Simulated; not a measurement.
# CH₅NO₂Si: two torsions

How does the energy of CH5NO2Si, SMILES N[Si]1(O)CO1 change over two coordinates at once? A grid of runs gives the map.

Program: an electronic-structure code. Level of theory: RKS r2SCAN-D4/def2-SVP. These are calculated values, not measurements.

## Step 1: The starting structure

SMILES `N[Si]1(O)CO1`, 10 atoms, charge 0, spin multiplicity 1.

Atoms are counted from 1 here; the program's logs count them from 0.

Bond lengths: N1–Si2 1.706 Å, N1–H6 1.020 Å, N1–H7 1.020 Å, Si2–O3 1.666 Å, Si2–C4 1.822 Å, Si2–O5 1.684 Å, O3–H8 0.972 Å, C4–O5 1.527 Å, C4–H9 1.110 Å, C4–H10 1.109 Å. Angles: Si2–N1–H6 120.7°, Si2–N1–H7 121.9°, H6–N1–H7 113.4°, N1–Si2–O3 104.5°, N1–Si2–C4 126.2°, N1–Si2–O5 121.1°, O3–Si2–C4 125.1°, O3–Si2–O5 120.3°, C4–Si2–O5 51.5°, Si2–O3–H8 114.4°, Si2–C4–O5 59.6°, Si2–C4–H9 124.0°, Si2–C4–H10 123.3°, O5–C4–H9 112.5°, O5–C4–H10 112.3°, H9–C4–H10 111.0°, Si2–O5–C4 68.9°.

Geometry (Å):

```
N    -0.0498    1.4037    1.0646
Si   -0.1392   -0.0808    0.2289
O    -0.4797   -1.2042    1.4116
C     0.6194   -0.4560   -1.3845
O    -0.8803   -0.1852   -1.2796
H    -0.3275    1.4682    2.0438
H    -0.0724    2.2990    0.5774
H    -0.5711   -2.1159    1.0858
H     0.8415   -1.4827   -1.7425
H     1.1423    0.3027   -2.0024
```

This geometry comes from a loose relaxation at PBE in a small basis, which is not shown.

## Step 3: The grid

- dihedral H6–N1–Si2–C4: 12 values from −180 to 150 °, periodic
- dihedral C4–Si2–O3–H8: 12 values from −180 to 150 °, periodic

Nothing else is relaxed (all other coordinates rigid). Energies count from the relaxed molecule at the same level. Points are written as (first, second).

(The set-up runs are not shown.)

## Step 4: The run at (30°, 60°)

Input file input.yaml:

```yaml
crystal:
  periodic: [false, false, false]
  atoms:
    - { symbol: "N", position_ang: [-0.172696, 1.402465, 1.042756] }
    - { symbol: Si, position_ang: [-0.185904, -0.071062, 0.214592] }
    - { symbol: O, position_ang: [-0.037097, 0.334899, -1.378047] }
    - { symbol: C, position_ang: [-0.856791, -1.65887, 0.777911] }
    - { symbol: O, position_ang: [0.633848, -1.350699, 0.884749] }
    - { symbol: H, position_ang: [-0.132086, 1.460414, 2.052542] }
    - { symbol: H, position_ang: [-0.171519, 2.301407, 0.578533] }
    - { symbol: H, position_ang: [-0.855023, 0.350214, -1.887845] }
    - { symbol: H, position_ang: [-1.050276, -2.519028, 0.117067] }
    - { symbol: H, position_ang: [-1.310822, -1.810097, 1.769605] }
basis:
  gaussian: { orbitals: def2-SVP }
hamiltonian:
  xc: r2scan
  dispersion: d4
output:
  forces: true
```

Command:

```bash
$ dft run input.yaml --threads 1 --pin off --max-ram 2560MiB --backend cpu --events-out ev --progress --plain --runs-dir out
```

The session goes on with these runs: the other points that were computed.

Before running it: what results should come out? Wanted: lowest point; highest computed point; largest force on an atom.

As calculated:

```
                       quantity                                                                 value
                   lowest point                                             (−150°, −30°), 0.8 kJ/mol
         highest computed point                             (120°, 90°), 48.1 kJ/mol above the lowest
largest force on an atom (eV/Å)  0.07 at (−150°, 0°) to 1.06 at (120°, 90°); 0.11 at the lowest point
        time for the whole task                                      8.3 min on 1 thread, shared host
```

What this shows: The lowest computed point is at (−150°, −30°), 0.8 kJ/mol from the relaxed molecule at the same level; the map holds 2 wells of about this depth. The highest computed point, (120°, 90°), lies 48.1 kJ/mol above the lowest. On the interpolated surface the easiest way out of the lowest well to its copy in the next cell or period passes a barrier of about 19 kJ/mol. Round the minimum the valley is somewhat tilted: raising dihedral H6–N1–Si2–C4 shifts the best value of dihedral C4–Si2–O3–H8 upwards (coupling k₁₂/√(k₁₁k₂₂) about −0.3).

Hardware used for the timed run behind this: one thread of Intel Xeon Platinum 8581C (Emerald Rapids). The machine was shared, and the program was a development build.
